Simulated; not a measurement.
# Ti3Sn: the cost of one run

Program: an electronic-structure code. Level of theory: DFT PBEsol, scalar-relativistic, plane waves, PAW. These are calculated values, not measurements.

## Step 1: The starting structure

Symmetry: Pm-3m, No. 221, cubic system. The conventional cell has a = 4.157 Å, b = 4.157 Å, c = 4.157 Å, α = 90.00°, β = 90.00°, γ = 90.00°. Ti (site symmetry 4/mmm) has 8 Ti at 2.94 Å and 4 Sn at 2.94 Å as nearest neighbours. Sn (site symmetry m-3m) has 12 Ti at 2.94 Å as nearest neighbours.

Coordinates:

```cif
data_structure
_symmetry_space_group_name_H-M 'Pm-3m'
_symmetry_Int_Tables_number 221
_cell_length_a 4.1569
_cell_length_b 4.1569
_cell_length_c 4.1569
_cell_angle_alpha 90.000
_cell_angle_beta 90.000
_cell_angle_gamma 90.000
_cell_volume 71.83
loop_
_atom_site_label
_atom_site_type_symbol
_atom_site_symmetry_multiplicity
_atom_site_Wyckoff_symbol
_atom_site_fract_x
_atom_site_fract_y
_atom_site_fract_z
_atom_site_occupancy
Ti1 Ti 3 c 0.50000 0.50000 0.00000 1
Sn1 Sn 1 a 0.00000 0.00000 0.00000 1
```

The structure comes from the Materials Project (structure only).

## Step 2: A change within the space group

What differs from the listed cell: strain xx, yy, zz, yz, xz, xy = -0.8, -0.8, -0.8, +0.0, +0.0, +0.0 %.

The input, input.yaml:

```yaml
crystal:
  lattice:
    - [4.1227173652, 0.0, 0.0]
    - [0.0, 4.1227173652, 0.0]
    - [0.0, 0.0, 4.1227173652]
  atoms:
    - { symbol: Ti, position: [0.5, 0.5, 0.0] }
    - { symbol: Ti, position: [0.5, 0.0, 0.5] }
    - { symbol: Ti, position: [0.0, 0.5, 0.5] }
    - { symbol: Sn, position: [0.0, 0.0, 0.0] }
basis:
  ecutwfc: 420
kpoints:
  mp_grid: { grid: [10, 10, 10] }
hamiltonian:
  xc: pbesol
scf:
  occupations: { method: gaussian, width: 0.1 }
output:
  forces: true
  stress: true
  eigenvalues: true
```

**Question.** How long does this run take on 1 thread of an x86-64 CPU, shared host, and how much memory does it need?

About 5.9 s, with a peak of 0.46 GiB.
